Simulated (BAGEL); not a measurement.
# UHF/6-31G(d) (density fitting with qzvpp-jkfit, spherical functions) run of C3H3F2 (SMILES C=C[C](F)F)

Aim: the electronic atomisation energy of C3H3F2 at UHF/6-31G* (density fitting with qzvpp-jkfit, spherical functions), from 4 runs. 

The calculation is run with BAGEL 1.2.2.

21 further runs of the same task are left out: 5 that didn't finish, 16 set aside as unsound or not needed.

### Step 1. The structure to begin with

C3H3F2 has 8 atoms, charge 0, and is taken as a doublet. As SMILES, `C=C[C](F)F`. Geometry: relaxed at GFN2-xTB. This is one conformer, not always the lowest.

Bond lengths: C1–C2 1.370 Å, C2–C3 1.369 Å, C3–F4 1.329 Å, C3–F5 1.329 Å, C1–H6 1.073 Å, C1–H7 1.075 Å, C2–H8 1.080 Å. Angles: C1–C2–C3 124.4°, C2–C3–F4 125.4°, C2–C3–F5 124.1°, F4–C3–F5 110.5°, C1–C2–H8 120.5°, C3–C2–H8 115.1°, C2–C1–H6 120.8°, C2–C1–H7 121.1°, H6–C1–H7 118.1°.

### Step 2. A single-point energy at UHF/6-31G(d) (density fitting with qzvpp-jkfit, spherical functions)

The input, input.json:

```json
{ "bagel" : [

{
  "title" : "molecule",
  "basis" : "6-31gs.json",
  "df_basis" : "qzvpp-jkfit",
  "angstrom" : "true",
  "geometry" : [
    { "atom" : "C", "xyz" : [    0.082710,    0.936920,    0.856750 ] },
    { "atom" : "C", "xyz" : [   -0.184120,   -0.306090,    0.346540 ] },
    { "atom" : "C", "xyz" : [    0.029110,   -0.669280,   -0.956040 ] },
    { "atom" : "F", "xyz" : [    0.518150,    0.121830,   -1.905440 ] },
    { "atom" : "F", "xyz" : [   -0.232480,   -1.876830,   -1.445330 ] },
    { "atom" : "H", "xyz" : [   -0.110070,    1.159850,    1.888550 ] },
    { "atom" : "H", "xyz" : [    0.487090,    1.716220,    0.236660 ] },
    { "atom" : "H", "xyz" : [   -0.590390,   -1.082620,    0.978300 ] }
  ]
},
{
  "title" : "uhf",
  "nopen" : 1
},
{
  "title" : "print",
  "file" : "orbitals.molden",
  "orbitals" : "true"
}

]}
```

The basis set 6-31G* is read from a file made from the Basis Set Exchange's data (not shown).

Started as:

```
$ BAGEL_NUM_THREADS=1 BAGEL input.json > input.out
```

Output:

```text
* using 1 threads per process

  ===============================================================
  ===============================================================

  *** Geometry ***

  { "atom" : "C", "xyz" : [      0.156299,      1.770522,      1.619023 ] },
  { "atom" : "C", "xyz" : [     -0.347936,     -0.578426,      0.654866 ] },
  { "atom" : "C", "xyz" : [      0.055010,     -1.264756,     -1.806654 ] },
[... 4 lines of this table left out ...]
  { "atom" : "H", "xyz" : [     -1.115675,     -2.045855,      1.848719 ] },

  Number of auxiliary basis functions:      433

  Since a DF basis is specified, we compute 2- and 3-index integrals:
    o Being stored without compression. Storage requirement is 0.020 GB

  Number of basis functions:       76
  Number of electrons      :       39

    * METHOD: MOLECULE                             0.18

  *** Open-shell HF ***

  === Nuclear Repulsion ===
   166.0042105140

      * DIIS with orbital gradients will be used.

  === UHF iteration (6-31gs.json) ===
      0       -313.93880091          0.04401571           0.08
      1       -314.08275711          0.02892665           0.08
      2       -314.13098439          0.01738763           0.08
[... 17 lines of this table left out ...]
     20       -314.16552866          0.00000000           0.08
    * SCF iteration converged.

    * S^2 (UHF) is 0.9441

    * Permanent dipole moment:
           (    0.104393,    -0.207997,    -0.674786) a.u.

    * METHOD: UHF                                  1.82

    * METHOD: PRINT                                0.02

  ===============================================================
```

It took 2.1 s on 1 thread of Arm Neoverse V1, shared host; peak memory 0.096 GiB.

### Step 3. The C atom at the same level

The input, input.json:

```json
{ "bagel": [

{
  "title": "molecule",
  "basis": "6-31gs.json",
  "df_basis": "qzvpp-jkfit",
  "angstrom": true,
  "geometry": [
    { "atom": "C", "xyz": [    0.000000,    0.000000,    0.000000 ] }
  ]
},
{ "title": "uhf", "nopen": 2 },
{ "title": "print", "file": "orbitals.molden", "orbitals": true }

]}
```

The basis set 6-31G* is read from a file made from the Basis Set Exchange's data (not shown).

Run the same way, it converges to -37.68057 Eh (log not shown).

### Step 4. The F atom at the same level

The input, input.json:

```json
{ "bagel" : [

{
  "title" : "molecule",
  "basis" : "6-31gs.json",
  "df_basis" : "qzvpp-jkfit",
  "angstrom" : true,
  "geometry" : [
    { "atom" : "F", "xyz" : [       0.000000,       0.000000,       0.000000 ] }
  ]
},

{ "title" : "uhf", "nopen" : 1 },

{ "title" : "print", "file" : "orbitals.molden", "orbitals" : true }

]}
```

The basis set 6-31G* is read from a file made from the Basis Set Exchange's data (not shown).

Run the same way, it converges to -99.36340 Eh (log not shown).

### Step 5. The H atom

The input, calc.json:

```json
{ "bagel": [

{
  "title": "molecule",
  "basis": "6-31gs.json",
  "df_basis": "qzvpp-jkfit",
  "angstrom": "true",
  "geometry": [
    { "atom": "H", "xyz": [    0.000000,    0.000000,    0.000000 ] }
  ]
},
{ "title": "uhf", "charge": 0, "nopen": 1 },
{ "title": "print", "file": "orbitals.molden", "orbitals": "true" }

]}
```

The basis set 6-31G* is read from a file made from the Basis Set Exchange's data (not shown).

Run the same way, it converges to -0.49823 Eh (log not shown).

### Step 6. Results

Level: UHF/6-31G* (density fitting with qzvpp-jkfit, spherical functions).

```
                     quantity          value
       molecule: total energy  -314.16553 Eh
      molecule: dipole moment         1.81 D
               molecule: ⟨S²⟩          0.944
         C atom: total energy   -37.68057 Eh
        C atom: dipole moment         0.00 D
                 C atom: ⟨S²⟩          2.005
         F atom: total energy   -99.36340 Eh
        F atom: dipole moment         0.00 D
                 F atom: ⟨S²⟩          0.753
         H atom: total energy    -0.49823 Eh
        H atom: dipole moment         0.00 D
                 H atom: ⟨S²⟩          0.750
electronic atomisation energy      24.553 eV
```

In words: Taking the molecule apart into free atoms costs 24.55 eV (2369 kJ/mol), before zero-point energy and without spin-orbit coupling. Hartree–Fock lacks the correlation of the bonding pairs, which as a rule makes this value much too low; in minimal bases other errors can mask that. ⟨S²⟩ (molecule) is 0.94 where a pure doublet has 0.75: the reference is spin-contaminated.
